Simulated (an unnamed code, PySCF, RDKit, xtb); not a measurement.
# C2H9GaS: ranking a sample of isomers, part 3 of 3

A sample of isomers of C2H9GaS is drawn. Aim: find which of them has the lowest free energy at 298.15 K, then its properties. The sample is small against all isomers, and the most stable one of this formula need not be in it. One structure proposed beforehand is put among the starts (marked given), to see whether the search confirms or beats it.

xtb, the unnamed code and PySCF; isolated molecules. The steps go on from the part before.

## Step 12: c402a at CCSD(T)/def2-SVP

input.yaml reads:

```yaml
crystal:
  periodic: [false, false, false]
  atoms:
    - symbol: C
      position_ang: [-0.288184, 1.604075, -0.455184]
    - symbol: C
      position_ang: [1.626179, -0.201916, 0.437350]
    - symbol: Ga
      position_ang: [-1.397106, -1.520125, -0.064311]
    - symbol: S
      position_ang: [0.417998, 0.001570, -0.885916]
    - symbol: H
      position_ang: [0.473866, 2.389856, -0.552538]
    - symbol: H
      position_ang: [-0.698492, 1.578193, 0.564583]
    - symbol: H
      position_ang: [-1.101783, 1.793690, -1.168125]
    - symbol: H
      position_ang: [1.130732, -0.148260, 1.417392]
    - symbol: H
      position_ang: [2.411309, 0.562235, 0.351534]
    - symbol: H
      position_ang: [2.070368, -1.198231, 0.310242]
    - symbol: H
      position_ang: [-1.470155, -0.875850, 1.385244]
    - symbol: H
      position_ang: [-2.517881, -1.125760, -1.103309]
    - symbol: H
      position_ang: [-0.636452, -2.894176, -0.222261]
basis:
  gaussian: {orbitals: def2-SVP}
correlation: {method: ccsd_t, frozen_orbitals: {H: 0, S: 5, Ga: 9, C: 1}}
```

Run with:

```sh
$ dft run input.yaml --threads 2 --pin off --max-ram 5220MiB --events-out events.jsonl --progress --plain --runs-dir runs
```

Log (excerpt; [...] marks lines left out):

```text
Warning: RAYON_NUM_THREADS=2 ignored (pool sized by the plan → 2); use --threads N
Functional definition: HF
  name "HF"
[...]
1243 factors; integrals over basis functions are off by at most 1.5e-3 eV
[...]
mean field -65342.73507491 eV, -2401.3012231062 hartree, gradient 2.6e-6 eV, S^2 0.000000; 0 other end points of the search recorded, 0 dependent functions left out
16 core orbitals not correlated: weight in the atoms' cores, before any rotation towards them, 1.000 or more for the frozen orbitals, at most 0.000 for the correlated occupied ones
reference -65342.73507491 eV, -2401.3012231062 hartree; 18, 18 occupied and 89, 89 virtual orbitals, 1243 factors
second order -18.10210394 eV of doubles, -0.00000000 eV of singles
cycle   1  -18.78748444 eV  change   -6.9e-1 eV  update   1.1e-1
[...]
cycle   8  -19.53425374 eV  change    1.3e-5 eV  update   3.8e-5
perturbative correction -0.59079881 eV, -0.0217114558 hartree
Total energy: -65362.86012746 eV, -2402.0408051462 hartree
```

It took 31 s on 2 threads of Arm Neoverse N1, shared host; peak memory 0.69 GiB.

## Step 13: Free energies and the winner

Energies in kcal/mol from c294a; G adds the thermal terms to the CCSD(T)/def2-SVP + MP2/def2-TZVPP - MP2/def2-SVP energy. The columns left of the relaxed level are at the tight-binding geometries.

```
label                    SMILES     spin  GFN2-xTB  HF/STO-3G  r2SCAN-D4/def2-SVP  PBE0-D4/def2-SVP  HF/def2-SVP  MP2/def2-SVP  CCSD(T)/def2-SVP + MP2/def2-TZVPP - MP2/def2-SVP     G  share at equilibrium     T1
c294a  [CH3][GaH-]([CH3])[SH2+]  singlet       0.0        0.0                 0.0               0.0          0.0           0.0                                               0.0   0.0               100.0 %  0.010
c239a        C[SH+][GaH2-][CH3]  singlet      -4.8       -3.2                 5.9               5.6          6.5           7.4                                               6.7   9.0               < 0.1 %  0.010
c870a       C[CH2][GaH2-][SH2+]  singlet      -2.7        4.4                 8.1               7.3          7.8           7.8                                              10.2  11.3               < 0.1 %  0.010
c870b       C[CH2][GaH2-][SH2+]  singlet      -2.1        4.2                 8.8               8.3          8.0           8.7                                              10.8  11.7               < 0.1 %  0.010
c402a           C[S+](C)[GaH3-]  singlet     -10.8       -9.3                 9.6               8.5         10.6          11.9                                              10.7  13.9               < 0.1 %  0.010
```

Lowest found: c294a, `[CH3][GaH-]([CH3])[SH2+]`, a singlet. Bond lengths: C1–Ga3 1.985 Å, C2–Ga3 1.985 Å, Ga3–S4 2.712 Å, C1–H5 1.102 Å, C1–H6 1.101 Å, C1–H7 1.103 Å, Ga3–H8 1.581 Å, C2–H9 1.101 Å, C2–H10 1.103 Å, C2–H11 1.102 Å, S4–H12 1.351 Å, S4–H13 1.351 Å. Some angles: C1–Ga3–C2 118.8°, C1–Ga3–S4 95.9°, C2–Ga3–S4 95.8°, C1–Ga3–H8 119.1°, C2–Ga3–H8 119.1°, S4–Ga3–H8 95.8°, Ga3–C1–H5 112.2°, Ga3–C1–H6 112.5°, Ga3–C1–H7 109.5°, Ga3–C2–H9 112.5°.

```xyz
13

C     1.3175   -0.1611    0.6475
C    -1.8086   -0.1437   -0.7336
Ga    0.0515   -0.8380   -0.7241
S    -0.5283   -3.1592    0.5525
H     0.8250    0.0135    1.6179
H     2.1718   -0.8389    0.8024
H     1.7334    0.8061    0.3184
H     0.6264   -1.5134   -2.0329
H    -2.5056   -0.8144   -1.2604
H    -1.8369    0.8244   -1.2617
H    -2.1912    0.0336    0.2847
H     0.0587   -2.8242    1.7222
H    -1.7507   -2.7763    0.9816
```

## Step 14: Density, orbitals and dipole (PBE0/def2-TZVPD)

input.yaml reads:

```yaml
crystal:
  periodic: [false, false, false]
  atoms:
    - {symbol: C, position_ang: [1.317473, -0.161141, 0.647489]}
    - {symbol: C, position_ang: [-1.808598, -0.143727, -0.733599]}
    - {symbol: Ga, position_ang: [0.051450, -0.837962, -0.724105]}
    - {symbol: S, position_ang: [-0.528306, -3.159204, 0.552481]}
    - {symbol: H, position_ang: [0.825013, 0.013543, 1.617901]}
    - {symbol: H, position_ang: [2.171813, -0.838898, 0.802446]}
    - {symbol: H, position_ang: [1.733421, 0.806125, 0.318358]}
    - {symbol: H, position_ang: [0.626429, -1.513420, -2.032884]}
    - {symbol: H, position_ang: [-2.505616, -0.814442, -1.260397]}
    - {symbol: H, position_ang: [-1.836914, 0.824364, -1.261716]}
    - {symbol: H, position_ang: [-2.191215, 0.033590, 0.284703]}
    - {symbol: H, position_ang: [0.058742, -2.824180, 1.722191]}
    - {symbol: H, position_ang: [-1.750726, -2.776277, 0.981556]}
basis:
  gaussian: {orbitals: def2-TZVPD}
hamiltonian: {xc: {name: PBE0}}
output: {forces: true, orbitals: {seedname: orbitals}}
```

Run with:

```sh
$ dft run input.yaml --threads 2 --pin off --max-ram 5220MiB --events-out events.jsonl --progress --plain --runs-dir runs
```

Log (excerpt; [...] marks lines left out):

```text
Warning: RAYON_NUM_THREADS=2 ignored (pool sized by the plan → 2); use --threads N
[... 2 set-up lines as earlier in the session ...]
[...]
1546 factors; their error is unknown
[...]
mean field -65422.08064907 eV, -2404.2171191745 hartree, gradient 4.1e-5 eV, S^2 0.000000; 0 other end points of the search recorded, 0 dependent functions left out
[...]
reference -65422.08070210 eV, -2404.2171211232 hartree; 34, 34 occupied and 221, 221 virtual orbitals, 1546 factors
[...]
Atom 8 at    -2.505616    -0.814442    -1.260397 Å, force     0.175667     0.167815     0.140299 eV/Å
Atom 9 at    -1.836914     0.824364    -1.261716 Å, force     0.003523    -0.233974     0.127385 eV/Å
Atom 10 at    -2.191215     0.033590     0.284703 Å, force     0.098781    -0.053566    -0.262928 eV/Å
Atom 11 at     0.058742    -2.824180     1.722191 Å, force    -0.098732    -0.044419    -0.166781 eV/Å
Atom 12 at    -1.750726    -2.776277     0.981556 Å, force     0.185571    -0.051116    -0.049348 eV/Å
Dipole moment:    -0.199867    -0.267137     0.465620 e Å
```

Wall time 21 s (2 threads of Arm Neoverse N1, shared host); peak memory 0.87 GiB.

## Step 15: Electronic excitations (TD-CAM-B3LYP/def2-SVPD)

An in-house driver calls PySCF's response routines at TD-CAM-B3LYP/def2-SVPD; it has no typed input.

Log:

```text
coarse grid: 46344 points
cycle   1  E = -2404.2568936190  dE = -6.253e-01  |g| = 5.789e-01  |ddm| = 3.869e+00
cycle   2  E = -2404.2654586682  dE = -8.565e-03  |g| = 6.060e-01  |ddm| = 1.116e+00
cycle   3  E = -2404.3212958092  dE = -5.584e-02  |g| = 4.283e-02  |ddm| = 5.877e-01
cycle   4  E = -2404.3215973711  dE = -3.016e-04  |g| = 1.911e-02  |ddm| = 8.015e-02
cycle   5  E = -2404.3216838467  dE = -8.648e-05  |g| = 4.068e-03  |ddm| = 3.085e-02
cycle   6  E = -2404.3216885891  dE = -4.742e-06  |g| = 9.543e-04  |ddm| = 6.478e-03
final grid: 95800 points
cycle   7  E = -2404.3216492509  dE = -2.317e-07  |g| = 7.472e-04  |ddm| = 4.283e-03
cycle   8  E = -2404.3216492949  dE = -4.394e-08  |g| = 6.709e-04  |ddm| = 1.982e-03
cycle   9  E = -2404.3216494189  dE = -1.240e-07  |g| = 4.747e-05  |ddm| = 8.643e-04
cycle  10  E = -2404.3216494197  dE = -8.004e-10  |g| = 1.297e-05  |ddm| = 9.847e-05
converged SCF energy = -2404.3216494197

Static polarisability (au): isotropic 81.013, principal 74.935 83.789 84.315

Singlet excitations
state   eV       nm        f      main configurations
  1   6.3712    194.6   0.00070   H->L+2 0.54, H-2->L+1 0.24
  2   6.4006    193.7   0.01751   H->L 0.85
  3   6.4517    192.2   0.00658   H-2->L+1 0.53, H->L+2 0.31
  4   6.4650    191.8   0.00272   H-1->L+2 0.59, H-1->L 0.23, H-1->L+6 0.11
  5   6.5890    188.2   0.01463   H-1->L 0.52, H-1->L+2 0.20, H-2->L 0.18
  6   6.7794    182.9   0.01232   H->L+1 0.95
  7   6.8698    180.5   0.01447   H-1->L+1 0.85, H-2->L+1 0.11
  8   6.9404    178.6   0.06093   H-2->L 0.73, H-1->L 0.17

Triplet excitations (Tamm-Dancoff, eV): 5.9653 6.0708 6.1335
```

The roots found:

```
excited state  energy (eV)  strength
            1        6.371    0.0007
            2        6.401    0.0175
            3        6.452    0.0066
            4        6.465    0.0027
            5        6.589    0.0146
            6        6.779    0.0123
            7        6.870    0.0145
            8        6.940    0.0609
```

## Step 16: NMR shieldings (GIAO PBE0/pcSseg-1)

An in-house driver calls PySCF's response routines at GIAO PBE0/pcSseg-1; it has no typed input.

Log:

```text
coarse grid: 46344 points
cycle   1  E = -2403.8256017472  dE = -6.520e-01  |g| = 1.022e+00  |ddm| = 3.077e+00
cycle   2  E = -2403.7677079896  dE =  5.789e-02  |g| = 1.177e+00  |ddm| = 1.176e+00
cycle   3  E = -2403.9403236900  dE = -1.726e-01  |g| = 7.556e-02  |ddm| = 7.011e-01
cycle   4  E = -2403.9411425360  dE = -8.188e-04  |g| = 2.083e-02  |ddm| = 8.096e-02
cycle   5  E = -2403.9412683545  dE = -1.258e-04  |g| = 3.612e-03  |ddm| = 2.680e-02
cycle   6  E = -2403.9412710835  dE = -2.729e-06  |g| = 1.222e-03  |ddm| = 4.410e-03
final grid: 95800 points
cycle   7  E = -2403.9412595722  dE =  6.556e-08  |g| = 1.415e-03  |ddm| = 2.905e-03
cycle   8  E = -2403.9412593432  dE =  2.290e-07  |g| = 1.703e-03  |ddm| = 2.626e-03
cycle   9  E = -2403.9412600682  dE = -7.250e-07  |g| = 7.455e-05  |ddm| = 1.451e-03
cycle  10  E = -2403.9412600697  dE = -1.453e-09  |g| = 4.935e-06  |ddm| = 7.957e-05
cycle  11  E = -2403.9412600697  dE = -2.728e-12  |g| = 3.685e-06  |ddm| = 6.172e-06
converged SCF energy = -2403.9412600697

GIAO shielding tensors (ppm)
atom      isotropic    diamagn.    paramagn.     s11        s22        s33       span
  0 C      187.225     253.330     -66.105    175.325    191.019    195.330     20.005
  1 C      187.328     253.187     -65.859    175.663    190.995    195.327     19.664
  2 Ga    1307.673    2638.938   -1331.264   1213.804   1331.597   1377.620    163.816
  3 S      664.301    1056.506    -392.205    522.867    655.480    814.556    291.689
  4 H       31.632      32.626      -0.994     27.430     29.555     37.911     10.481
  5 H       31.348      30.686       0.662     26.826     28.724     38.494     11.668
  6 H       31.477      31.277       0.200     26.641     27.800     39.990     13.350
  7 H       26.245      28.751      -2.506     19.995     22.132     36.609     16.614
  8 H       31.333      30.139       1.194     26.793     28.727     38.480     11.687
  9 H       31.477      30.991       0.486     26.649     27.789     39.994     13.345
 10 H       31.644      32.478      -0.834     27.430     29.560     37.943     10.514
 11 H       29.483      29.552      -0.069     23.552     26.254     38.644     15.092
 12 H       29.490      29.472       0.018     23.579     26.284     38.607     15.027
```

Isotropic shieldings, averaged over atoms that the bond graph makes equivalent (absolute, not shifts):

```
                   atoms  shielding (ppm)
                  C1, C2            187.3
                     Ga3           1307.7
                      S4            664.3
H5, H6, H7, H9, H10, H11            31.49
                      H8            26.25
                H12, H13            29.49
```

## Step 17: The cation at the same geometry (PBE0/def2-TZVPD)

Changes to input.yaml since step 14:

```diff
@@ -1 +1,3 @@
+basis:
+  gaussian: {orbitals: def2-TZVPD}
 crystal:
@@ -16,5 +18,4 @@
     - {symbol: H, position_ang: [-1.750726, -2.776277, 0.981556]}
-basis:
-  gaussian: {orbitals: def2-TZVPD}
-hamiltonian: {xc: {name: PBE0}}
-output: {forces: true, orbitals: {seedname: orbitals}}
+hamiltonian: {xc: pbe0}
+total_charge: 1
+magnetization: {spin_polarized: true, initial_magnetization: 1}
```

Run with:

```sh
$ dft run input.yaml --threads 2 --pin off --max-ram 5220MiB --events-out events.jsonl --progress --plain --runs-dir runs
```

Log (excerpt; [...] marks lines left out):

```text
Warning: RAYON_NUM_THREADS=2 ignored (pool sized by the plan → 2); use --threads N
[... 2 set-up lines as earlier in the session ...]
[...]
1546 factors; their error is unknown
[...]
mean field -65412.91206718 eV, -2403.8801800045 hartree, gradient 1.0e-5 eV, S^2 0.763161; 5 other end points of the search recorded, 0 dependent functions left out
reference -65412.91211207 eV, -2403.8801816544 hartree; 34, 33 occupied and 221, 222 virtual orbitals, 1546 factors
Total energy: -65412.91211207 eV, -2403.8801816544 hartree
```

Wall time 2.7 min (2 threads of Arm Neoverse N1, shared host); peak memory 1.5 GiB.

Difference from the parent: 9.17 eV.

## Step 18: The anion at the same geometry (PBE0/def2-TZVPD)

Changes to input.yaml since step 17:

```diff
@@ -1,3 +1,4 @@
 basis:
-  gaussian: {orbitals: def2-TZVPD}
+  gaussian:
+    orbitals: def2-TZVPD
 crystal:
@@ -18,4 +19,9 @@
     - {symbol: H, position_ang: [-1.750726, -2.776277, 0.981556]}
-hamiltonian: {xc: pbe0}
-total_charge: 1
-magnetization: {spin_polarized: true, initial_magnetization: 1}
+total_charge: -1
+magnetization:
+  spin_polarized: true
+  initial_magnetization: 1
+hamiltonian:
+  xc: pbe0
+scf:
+  lower_state_search: "off"
```

Run with:

```sh
$ dft run input.yaml --threads 2 --pin off --max-ram 5220MiB --events-out events.jsonl --progress --plain --runs-dir runs
```

Log (excerpt; [...] marks lines left out):

```text
Warning: RAYON_NUM_THREADS=2 ignored (pool sized by the plan → 2); use --threads N
[... 2 set-up lines as earlier in the session ...]
[...]
1546 factors; their error is unknown
[...]
mean field -65421.61385764 eV, -2404.1999649058 hartree, gradient 8.0e-6 eV, S^2 0.750311; 0 other end points of the search recorded, 0 dependent functions left out
reference -65421.61390777 eV, -2404.1999667481 hartree; 35, 34 occupied and 220, 221 virtual orbitals, 1546 factors
Total energy: -65421.61390777 eV, -2404.1999667481 hartree
Checks for a lower state left out: stability, starts, cluster_reference, orbital_swaps, neighbouring_geometries, increment
```

It took 24 s on 2 threads of Arm Neoverse N1, shared host; peak memory 0.94 GiB.

Parent less the species with the added electron: -0.47 eV. The extra electron isn't bound at this geometry, so the number measures the basis, not the molecule.

## Step 19: The triplet at the same geometry (PBE0/def2-TZVPD)

Changes to input.yaml since step 18:

```diff
@@ -1,4 +1 @@
-basis:
-  gaussian:
-    orbitals: def2-TZVPD
 crystal:
@@ -19,9 +16,9 @@
     - {symbol: H, position_ang: [-1.750726, -2.776277, 0.981556]}
-total_charge: -1
+basis:
+  gaussian:
+    orbitals: def2-TZVPD
 magnetization:
   spin_polarized: true
-  initial_magnetization: 1
+  initial_magnetization: 2
 hamiltonian:
-  xc: pbe0
-scf:
-  lower_state_search: "off"
+  xc: {name: PBE0}
```

Run with:

```sh
$ dft run input.yaml --threads 2 --pin off --max-ram 5220MiB --events-out events.jsonl --progress --plain --runs-dir runs
```

Log (excerpt; [...] marks lines left out):

```text
Warning: RAYON_NUM_THREADS=2 ignored (pool sized by the plan → 2); use --threads N
[... 2 set-up lines as earlier in the session ...]
[...]
1546 factors; their error is unknown
[...]
mean field -65416.33216473 eV, -2404.0058662712 hartree, gradient 1.1e-5 eV, S^2 2.008518; 8 other end points of the search recorded, 0 dependent functions left out
reference -65416.33221566 eV, -2404.0058681429 hartree; 35, 33 occupied and 220, 222 virtual orbitals, 1546 factors
Total energy: -65416.33221566 eV, -2404.0058681429 hartree
```

Wall time 97 s (2 threads of Arm Neoverse N1, shared host); peak memory 1.2 GiB.

It lies 5.75 eV above the singlet.

## Step 20: Summary of results

This closing draws on all 3 parts.

| quantity | value |
| --- | --- |
| lowest structure found | [CH3][GaH-]([CH3])[SH2+], singlet |
| next finalist | C[SH+][GaH2-][CH3], singlet, 9.0 kcal/mol higher in G |
| share at equilibrium, among the finalists | 100.0 % |
| funnel | 14 starts, 6 minima at GFN2-xTB, 9 screening runs, 1 rescued, 5 relaxed, 5 ranked |
| dipole moment (PBE0/def2-TZVPD) | 2.75 D |
| HOMO energy (PBE0/def2-TZVPD) | -7.27 eV |
| LUMO energy (PBE0/def2-TZVPD) | -0.53 eV |
| HOMO–LUMO gap (PBE0/def2-TZVPD) | 6.74 eV |
| lowest excitation (TD-CAM-B3LYP/def2-SVPD) | 6.37 eV (f = 0.001) |
| strongest of the states computed, same level | 6.94 eV (f = 0.061) |
| lowest triplet excitation, same level, Tamm-Dancoff | 5.97 eV |
| vertical ionisation energy | 9.17 eV |
| vertical electron affinity | -0.47 eV (unbound: the value depends on the basis) |
| vertical triplet less singlet | +5.75 eV |

In words: `[CH3][GaH-]([CH3])[SH2+]` comes out lowest. Among the finalists first place is clear (9.0 kcal/mol); structures outside the list aren't covered. r2SCAN-D4/def2-SVP, PBE0-D4/def2-SVP, HF/def2-SVP and MP2/def2-SVP already put its bonding pattern lowest among the structures in one piece; GFN2-xTB favours the singlet CC[SH+][GaH3-] (c367a, not a finalist); HF/STO-3G favours the singlet C[S+](C)[GaH3-]. The search beats the structure proposed beforehand. Lowest found is not proven lowest: the search is finite, and each finalist counts with one conformer. Only 7 drawn patterns were tried, so whole families of isomers are missing, and the result ranks this sample alone.
